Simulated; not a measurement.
Working through a ladder of methods at one geometry of C₂H₅BSe, SMILES CC1B[Se]1

Program: an electronic-structure code, Python API.

The cells in order, each with its output:

**Cell 1**
```python
from pathlib import Path
import warnings

import dft as az
import numpy as np
```

**Cell 2**
```python
params = {
    "basis_set": "def2-SVP",
}
```

**Cell 3**
```python
warnings.simplefilter("ignore", az.DeckWarning)
```

**Cell 4**
```python
geometry_ang = [
    ("C", (-0.2187, 0.7417, -0.6215)),
    ("C", (-0.1432, -0.6504, -0.1319)),
    ("B", (0.3113, -0.7649, 1.3461)),
    ("Se", (1.636, -1.3295, -0.304)),
    ("H", (-0.325, 0.7748, -1.7593)),
    ("H", (-1.1982, 1.2546, -0.2323)),
    ("H", (0.6258, 1.416, -0.3231)),
    ("H", (-0.9183, -1.3274, -0.417)),
    ("H", (0.3189, -0.1611, 2.4258)),
]
molecule = az.Crystal.molecule()
for symbol, xyz in geometry_ang:
    molecule = molecule.atom(symbol, xyz)
```

**Cell 5**
```python
base = molecule.calculation().basis(gaussian=params["basis_set"])
```

**Cell 6**
```python
print("functional    E (Ha)        dipole (D)   HOMO (eV)  LUMO (eV)")
for name in ["r2scan", "b3lyp", "blyp", "cam_b3lyp", "lc_wpbe"]:
    report = base.functional(name).forces().orbitals().run(threads=1, pin="off", runs_dir="runs").report
    lines = Path(report["orbitals_path"]).read_text().splitlines()
    field_of = lambda key: [line.split("=")[1].strip() for line in lines if line.startswith(key)]
    orbitals = [(27.211386 * float(e), s, float(n)) for e, s, n in zip(field_of("Ene="), field_of("Spin="), field_of("Occup="))]
    homo = max(e for e, _, n in orbitals if n > 0.5)
    lumo = min(e for e, _, n in orbitals if n < 0.5)
    dipole = 4.803205 * np.linalg.norm(report["charge_distribution"]["dipole_moment_e_ang"])
    print(f"{name:10s} {report['free_energy_ev'] / 27.211386246:14.6f} {dipole:9.3f} {homo:11.3f} {lumo:10.3f}")
```
Output:
```text
functional    E (Ha)        dipole (D)   HOMO (eV)  LUMO (eV)
r2scan       -2505.123849     2.046      -5.573     -2.956
b3lyp        -2505.235691     1.912      -6.122     -2.463
blyp         -2505.168372     1.640      -5.145     -2.964
cam_b3lyp    -2505.243697     2.091      -7.547     -1.159
lc_wpbe      -2504.788369     2.332      -8.908     -0.073
```

What to keep in mind:
- Total energies depend on the basis set; only differences at equal settings carry meaning.
- The geometry is a force-field or estimated start, not a minimum of this method, and the basis set is short of its limit. A lower total doesn't mark the better method: functionals have no common bound, and MP2 and coupled cluster aren't variational.
- b3lyp holds the VWN-RPA fit, as in Gaussian; the form of ORCA and Turbomole is b3lyp5.
- Levels such as HOMO and LUMO are orbital energies: with these approximate functionals they aren't the ionisation energy and electron affinity, and their gap isn't the fundamental gap.
- It ran for 41 s on 1 thread of Arm Neoverse N1 (shared host), peak memory 0.31 GiB.
